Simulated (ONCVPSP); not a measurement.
# Pseudopotential generation for Se: ONCV, PBE

Task: generate the file, and judge it by its errors in other configurations, its logarithmic derivatives, its ghosts and its cutoff.

The numbers are computed with ONCVPSP 4.0.1.1 (patched build) (PBE, scalar-relativistic, spin-unpolarised reference atom).

## (1) Settings

The settings as typed:

```
element                 : selenium (Se, Z = 34)
type                    : optimised norm-conserving Vanderbilt (ONCV)
frozen core             : [Ar]
valence charge          : 16
reference configuration : 3d10 4s2 4p4
partial waves           : 4s: rc 1.60 bohr, ncon 4, nbas 8, qcut 5.2 1/bohr, 2 projectors, debl 3.4 Ha; 4p: rc 1.75 bohr, ncon 5, nbas 9, qcut 3.8 1/bohr, 2 projectors, debl 2.9 Ha; 3d: rc 0.60 bohr, ncon 4, nbas 8, qcut 14.9 1/bohr, 1 projector
local potential         : polynomial inside 0.45 bohr (lpopt 1, dvloc0 2 Ha)
core correction         : Teter function fitted to the true core (icmod 2), fcfact 0.65
```

The outer shells as boxes (Hund's rule for the drawing; the calculation is spin-unpolarised):

```
[Ar] core
3d [↑↓][↑↓][↑↓][↑↓][↑↓]
4s [↑↓]
4p [↑↓][↑ ][↑ ]
```

## (2) Generation

Se.dat

```
# ATOM AND REFERENCE CONFIGURATION
# atsym  z   nc   nv     iexc    psfile
  Se 34.00    5    3        4      upf
#
#   n    l    f
    1    0    2.00
    2    0    2.00
    2    1    6.00
    3    0    2.00
    3    1    6.00
    3    2   10.00
    4    0    2.00
    4    1    4.00
#
# PSEUDOPOTENTIAL AND OPTIMIZATION
# lmax
    2
#
#   l,   rc,      ep,       ncon, nbas, qcut
    0    1.60    0.00    4    8    5.20
    1    1.75    0.00    5    9    3.80
    2    0.60    0.00    4    8   14.90
#
# LOCAL POTENTIAL
# lloc, lpopt,  rc(5),   dvloc0
    4    1    0.45    2.00
#
# VANDERBILT-KLEINMAN-BYLANDER PROJECTORs
# l, nproj, debl
    0    2    3.40
    1    2    2.90
    2    1    3.70
#
# MODEL CORE CHARGE
# icmod, fcfact, rcfact
    2    0.65    0.70
#
# LOG DERIVATIVE ANALYSIS
# epsh1, epsh2, depsh
   -3.00    5.00    0.02
#
# OUTPUT GRID
# rlmax, drl
    6.00    0.01
#
# TEST CONFIGURATIONS
# ncnf
    4
# nvcnf
#   n    l    f
    3
    3    2   10.00
    4    0    2.00
    4    1    3.00
#
    3
    3    2   10.00
    4    0    2.00
    4    1    2.00
#
    3
    3    2   10.00
    4    0    2.00
    4    1    1.00
#
    3
    3    2    9.00
    4    0    2.00
    4    1    5.00
#
```

On the command line:

```console
$ oncvpsp.x < Se.dat > Se.out
```

The output, Se.out (without the consistency checks and plot data):

```text
ONCVPSP  (Optimized Norm-Conservinng Vanderbilt PSeudopotential)
scalar-relativistic version 4.0.1.1, modified

#   n    l    f        energy (Ha)
    1    0    2.00    -4.5955541E+02
    2    0    2.00    -5.9063462E+01
    2    1    6.00    -5.1949331E+01
    3    0    2.00    -7.8464607E+00
    3    1    6.00    -5.6219110E+00
    3    2   10.00    -1.9523039E+00
    4    0    2.00    -6.3530042E-01
    4    1    4.00    -2.3929200E-01

Reference configufation results
  iterations    24
  all-electron total energy (Ha)   -2.42996348D+03

Begin loop to  construct optimized pseudo wave functions
and semi-local pseudopoentials for all angular momenta

   Wellstate for l =  0  n =  6
     eigenvalue =   2.7647
     asymptotic potential =   3.2647
     half-point radius =  3.2028

Calculating optimized projector #   1

 for l=   0

    Fraction of norm inside rc  0.429210
    Optimizing pswf for qcut=   5.20 a_B^-1,  ecut=  13.52 Ha
    Residual kinetic energy error=  1.96D-04 Ha

    Energy error per electron        Cutoff
         Ha          eV             Ha
         0.01000     0.27211        8.39
         0.00100     0.02721       11.43
         0.00010     0.00272       18.29
         0.00001     0.00027       58.93

Calculating optimized projector #   2

 for l=   0

    Fraction of norm inside rc  0.093193
    Optimizing pswf for qcut=   5.20 a_B^-1,  ecut=  13.52 Ha
    Residual kinetic energy error=  6.40D-04 Ha

    Energy error per electron        Cutoff
         Ha          eV             Ha
         0.01000     0.27211       10.19
         0.00100     0.02721       13.05
         0.00010     0.00272       25.25
         0.00001     0.00027       65.61

   Wellstate for l =  1  n =  6
     eigenvalue =   2.6607
     asymptotic potential =   3.1607
     half-point radius =  3.5117

Calculating optimized projector #   1

 for l=   1

    Fraction of norm inside rc  0.310887
    Optimizing pswf for qcut=   3.80 a_B^-1,  ecut=   7.21 Ha
    Residual kinetic energy error=  3.01D-03 Ha

    Energy error per electron        Cutoff
         Ha          eV             Ha
         0.01000     0.27211        2.97
         0.00100     0.02721       13.97
         0.00010     0.00272       67.58
         0.00001     0.00027       82.72

Calculating optimized projector #   2

 for l=   1

    Fraction of norm inside rc  0.111905
    Optimizing pswf for qcut=   3.80 a_B^-1,  ecut=   7.21 Ha
    Residual kinetic energy error=  1.84D-02 Ha

    Energy error per electron        Cutoff
         Ha          eV             Ha
         0.01000     0.27211        8.71
         0.00100     0.02721       24.69
         0.00010     0.00272       96.52
         0.00001     0.00027      112.59

Calculating optimized projector #   1

 for l=   2

    Fraction of norm inside rc  0.545460
    Optimizing pswf for qcut=  14.91 a_B^-1,  ecut= 111.21 Ha
    Residual kinetic energy error=  1.56D-01 Ha

    Energy error per electron        Cutoff
         Ha          eV             Ha
         0.01000     0.27211      564.07
         0.00100     0.02721      672.88
         0.00010     0.00272      891.16

Construct Vanderbilt / Kleinmman-Bylander projectors

B matrix Hermiticity error, ll=   0
   1   2   -2.7108E-04

  Orthonormal projector coefficients  1.6421E+01  1.2463E+00

B matrix Hermiticity error, ll=   1
   1   2   -1.7628E-04

  Orthonormal projector coefficients  1.2429E+01  1.0749E+00

Model core correction analysis
  based on d2Exc/dn_idn_j

d2excae - all-electron derivatives

   -3.850248D-02   -5.797026D-03   -3.022863D-03
   -5.796781D-03   -3.067197D-02   -2.425275D-02
   -3.022811D-03   -2.425274D-02   -2.415246D-02

d2excps - pseudofunction derivatives with no core correction

   -6.200365D-02   -5.995422D-03   -3.012692D-03
   -5.995098D-03   -3.193207D-02   -2.477855D-02
   -3.012668D-03   -2.477883D-02   -2.432963D-02

rms 2nd derivative error    7.849673E-03

amplitude prefactor, scale prefactor
    3.8397    1.4726

d2excps - pseudofunction derivatives with core correction

   -4.440933D-02   -5.363352D-03   -2.704183D-03
   -5.363166D-03   -3.106297D-02   -2.439607D-02
   -2.704157D-03   -2.439600D-02   -2.415939D-02

rms 2nd derivative error    1.990647E-03

Pseudoatom total energy -131.535056

Diagnostic tests using Vanderbilt-Kleinman-Bylander pseudopotentials
  1 or more projectors used as specified by nproj input data

   l    rcore       rmatch      e in        delta e   norm test  slope test

   0   1.6031557   1.6518310  -0.6353004  -0.0000048   1.0000486   1.0000770
   0   1.6031557   1.6518310   2.7646996   0.0000100   1.0003396   1.0003396

   1   1.7536601   1.8069050  -0.2392920   0.0000000   1.0000425   0.9986428
   1   1.7536601   1.8069050   2.6607080   0.0000077   1.0002361   1.0002361

   2   0.6010448   0.6192939  -1.9523039   0.0000679   1.0000162   1.0000394

 Testing for bound ghosts
   n   l    E NL Schr. Eq   E Basis Diag.   E Cutoff

       0                      -21.737628    101.52  WARNING - GHOST(-)
   1   0       -0.635305       -0.632206    101.52

       1                       -2.261212    127.92  WARNING - GHOST(-)
   2   1       -0.239292       -0.228420    127.92

   3   2       -1.952236       -1.907061    712.95

 Testing for highly-localized positive-energy ghosts
       l    <radius>/rc     E Basis Diag.   E Cutoff

Test configuration 0

   n   l     f        eae           eps        diff
   1   0  2.0000 -459.55540933
   2   0  2.0000  -59.06346228
   2   1  6.0000  -51.94933099
   3   0  2.0000   -7.84646070
   3   1  6.0000   -5.62191104
   3   2 10.0000   -1.95230395   -1.95223607    6.79D-05
   4   0  2.0000   -0.63530042   -0.63530522   -4.80D-06
   4   1  4.0000   -0.23929200   -0.23929199    1.65D-08

    Total energies and differences
      AE_ref= -2.42996348D+03  AE_tst= -2.42996348D+03  dif=  0.00D+00
      PS_ref= -1.31535056D+02  PS_tst= -1.31535056D+02  dif= -2.84D-14
      PSP excitation error=  2.84D-14

Test configuration 1

   n   l     f        eae           eps        diff
   1   0  2.0000 -459.94626711
   2   0  2.0000  -59.45124352
   2   1  6.0000  -52.33751397
   3   0  2.0000   -8.23244357
   3   1  6.0000   -6.00783338
   3   2 10.0000   -2.33760164   -2.33536775    2.23D-03
   4   0  2.0000   -0.98705246   -0.98707605   -2.36D-05
   4   1  3.0000   -0.56618812   -0.56621904   -3.09D-05

    Total energies and differences
      AE_ref= -2.42996348D+03  AE_tst= -2.42956493D+03  dif=  3.99D-01
      PS_ref= -1.31535056D+02  PS_tst= -1.31136429D+02  dif=  3.99D-01
      PSP excitation error= -7.70D-05

Test configuration 2

   n   l     f        eae           eps        diff
   1   0  2.0000 -460.40626776
   2   0  2.0000  -59.90500246
   2   1  6.0000  -52.79205652
   3   0  2.0000   -8.68249154
   3   1  6.0000   -6.45771085
   3   2 10.0000   -2.78616712   -2.78014526    6.02D-03
   4   0  2.0000   -1.38307407   -1.38312241   -4.83D-05
   4   1  2.0000   -0.93578866   -0.93584752   -5.89D-05

    Total energies and differences
      AE_ref= -2.42996348D+03  AE_tst= -2.42881713D+03  dif=  1.15D+00
      PS_ref= -1.31535056D+02  PS_tst= -1.30388471D+02  dif=  1.15D+00
      PSP excitation error= -2.41D-04

Test configuration 3

   n   l     f        eae           eps        diff
   1   0  2.0000 -460.92534538
   2   0  2.0000  -60.41417354
   2   1  6.0000  -53.30244946
   3   0  2.0000   -9.18567668
   3   1  6.0000   -6.96057891
   3   2 10.0000   -3.28692252   -3.27544874    1.15D-02
   4   0  2.0000   -1.81255605   -1.81257364   -1.76D-05
   4   1  1.0000   -1.33821102   -1.33820502    6.00D-06

    Total energies and differences
      AE_ref= -2.42996348D+03  AE_tst= -2.42768273D+03  dif=  2.28D+00
      PS_ref= -1.31535056D+02  PS_tst= -1.29253850D+02  dif=  2.28D+00
      PSP excitation error= -4.60D-04

Test configuration 4

   n   l     f        eae           eps        diff
   1   0  2.0000 -460.07037190
   2   0  2.0000  -59.63495537
   2   1  6.0000  -52.51654875
   3   0  2.0000   -8.29030656
   3   1  6.0000   -6.05702329
   3   2  9.0000   -2.37552695   -2.43453909   -5.90D-02
   4   0  2.0000   -0.71757610   -0.71444625    3.13D-03
   4   1  5.0000   -0.28644494   -0.28471750    1.73D-03

    Total energies and differences
      AE_ref= -2.42996348D+03  AE_tst= -2.42806456D+03  dif=  1.90D+00
      PS_ref= -1.31535056D+02  PS_tst= -1.29606879D+02  dif=  1.93D+00
      PSP excitation error= -2.93D-02
```

Run time: 3.8 s. Hardware: 1 thread of Neoverse-V1, shared host.

Partial waves on a coarse radial grid (AE all-electron, PS pseudo):

| r (bohr) | 4s AE | 4s PS |
| --- | --- | --- |
| 0.088 | 0.1621 | 0.0023 |
| 0.175 | 0.1876 | 0.0091 |
| 0.262 | -0.1073 | 0.0243 |
| 0.350 | -0.3390 | 0.0517 |
| 0.438 | -0.4024 | 0.0935 |
| 0.525 | -0.3311 | 0.1490 |
| 0.612 | -0.1830 | 0.2174 |
| 0.700 | -0.0013 | 0.2965 |
| 0.788 | 0.1816 | 0.3819 |
| 0.875 | 0.3467 | 0.4685 |
| 0.962 | 0.4879 | 0.5532 |
| 1.050 | 0.6038 | 0.6332 |
| 1.138 | 0.6930 | 0.7033 |
| 1.225 | 0.7572 | 0.7596 |
| 1.312 | 0.8004 | 0.8005 |
| 1.400 | 0.8259 | 0.8257 |
| 1.487 | 0.8358 | 0.8358 |
| 1.575 | 0.8333 | 0.8333 |
| 1.662 | 0.8207 | 0.8206 |
| 1.750 | 0.8000 | 0.8000 |
| 1.838 | 0.7732 | 0.7732 |
| 1.925 | 0.7424 | 0.7423 |
| 2.012 | 0.7085 | 0.7085 |
| 2.100 | 0.6723 | 0.6723 |
| 2.188 | 0.6351 | 0.6350 |
| 2.275 | 0.5980 | 0.5979 |

Densities times 4π (e/bohr³); a dash where the program caps the true core:

| r (bohr) | pseudo valence | true core | model core |
| --- | --- | --- | --- |
| 0.088 | 2.525 | – | 105.7 |
| 0.262 | 93.76 | 269.6 | 85.92 |
| 0.438 | 98.99 | 84.63 | 56.03 |
| 0.612 | 35.54 | 37.31 | 29.02 |
| 0.788 | 14.57 | 11.76 | 11.33 |
| 0.962 | 6.556 | 3.319 | 3.179 |
| 1.138 | 3.544 | 0.8809 | 0.5315 |
| 1.312 | 2.376 | 0.2341 | 0.03342 |
| 1.487 | 1.765 | 0.06167 | 0.0004483 |
| 1.662 | 1.339 | 0.01634 | 0.002017 |
| 1.838 | 1.008 | 0.004307 | 0.0002224 |
| 2.012 | 0.7538 | 0.001163 | 4.85e-05 |
| 2.188 | 0.5556 | 0.0003115 | 8.416e-05 |

## (3) The configuration tests of the same run

The tests as a table, with energies relative to 3d10 4s2 4p4.

```csv
valence configuration,charge,ΔE all-electron (eV),error AE − PS (meV)
3d10 4s2 4p3,+1,10.845,-2.1
3d10 4s2 4p2,+2,31.194,-6.6
3d10 4s2 4p1,+3,62.062,-13
3d9 4s2 4p5,0,51.671,-797
```

## (4) Does it scatter like the atom?

Taken from the files of the generation run. The phase is arctan(r·R′/R) of the radial function R, unwrapped, with energies in Ha. A pole is an energy at which the radial function vanishes at the test radius. The pseudo phase is shifted by a multiple of π to meet the all-electron one at the reference energy. Levels narrower than the energy grid can be missing from the poles. The last column is the largest difference on the grid between −0.5 and +0.5 Ha.

```tsv
channel	radius (bohr)	reference (Ha)	poles AE	poles PS	window around the reference with phases within 0.05 rad (Ha)	largest difference near zero (rad)
s	1.62	-0.64	2.02	2.01	the whole range	0.000
p	1.77	-0.24	2.09	-2.26, 2.09	above -2.2	0.000
d	0.61	-1.95	none	none	the whole range	0.002
```

Phases (rad) along the scan:

| E (Ha) | d AE | d PS | p AE | p PS |
| --- | --- | --- | --- | --- |
| -2.98 | 2.306 | 2.306 | 1.212 | 4.348 |
| -2.54 | 2.226 | 2.227 | 1.156 | 4.286 |
| -2.10 | 2.155 | 2.155 | 1.072 | 1.086 |
| -1.66 | 2.093 | 2.093 | 0.931 | 0.934 |
| -1.22 | 2.037 | 2.037 | 0.663 | 0.663 |
| -0.78 | 1.986 | 1.987 | 0.111 | 0.111 |
| -0.34 | 1.942 | 1.943 | -0.621 | -0.621 |
| 0.10 | 1.901 | 1.903 | -1.064 | -1.064 |
| 0.54 | 1.865 | 1.867 | -1.281 | -1.281 |
| 0.98 | 1.832 | 1.835 | -1.404 | -1.404 |
| 1.42 | 1.802 | 1.806 | -1.484 | -1.484 |
| 1.86 | 1.774 | 1.779 | -1.544 | -1.544 |
| 2.30 | 1.748 | 1.754 | -1.594 | -1.594 |
| 2.74 | 1.725 | 1.731 | -1.641 | -1.641 |
| 3.18 | 1.703 | 1.710 | -1.690 | -1.690 |
| 3.62 | 1.682 | 1.690 | -1.748 | -1.748 |
| 4.06 | 1.663 | 1.672 | -1.825 | -1.827 |
| 4.50 | 1.645 | 1.655 | -1.948 | -1.955 |
| 4.94 | 1.627 | 1.638 | -2.188 | -2.220 |

## (5) Plane-wave cutoff and ghosts

From the same output: the cutoffs (Ha) at which the residual kinetic energy of the hardest occupied pseudo-wave falls to 1 and 0.1 mHa per electron are 673 Ha and 891 Ha.

The program's own ghost test: GHOST(-) flagged for s at -591.5 eV, p at -61.5 eV; no localised positive-energy state flagged.

Cutoff (Ha) at which the first wave of each channel reaches a given error (Ha per electron):

| error | s | p | d |
| --- | --- | --- | --- |
| 1.0e-02 | 8.4 | 3.0 | 564.1 |
| 3.2e-03 | 10.1 | 6.8 | 631.3 |
| 1.0e-03 | 11.4 | 14.0 | 672.9 |
| 3.2e-04 | 13.1 | 37.5 | 727.8 |
| 1.0e-04 | 18.3 | 67.6 | 891.2 |
| 3.2e-05 | 36.0 | 76.6 | 1110.1 |

## (6) Outcome

| quantity | value |
| --- | --- |
| cutoffs for 1 and 0.1 mHa per electron, occupied waves | 673 Ha and 891 Ha |
| bound ghosts | s at -591.51 eV, p at -61.53 eV |
| GHOST(+) flags | none at low energy |
| largest test error (AE − PS) | -797 meV, for 3d9 4s2 4p5 |
| largest phase difference near zero energy, channels read | 0.002 rad |
| rms error of d²Exc/dn², without and with the model core | 7.85 and 1.99 mHa |

It has a bound ghost (s, p), a state that the atom doesn't have, and that rules the file out. The worst unpolarised test, 3d9 4s2 4p5, is off by 797 meV on 51.7 eV; by total energies transferability rates as poor. That test lies far up in energy; among those under 40 eV, nearer to bonding, the largest error is 6.6 meV. It counts as very hard, with 673 Ha needed at the looser tolerance. At the looser tolerance the 3d wave is the slowest; 4p needs 14 Ha. Near zero energy the phases of the channels with partial waves agree within 0.002 rad. The pseudo curves have a pole with no partner nearby in the atom's: p at -2.26 Ha.
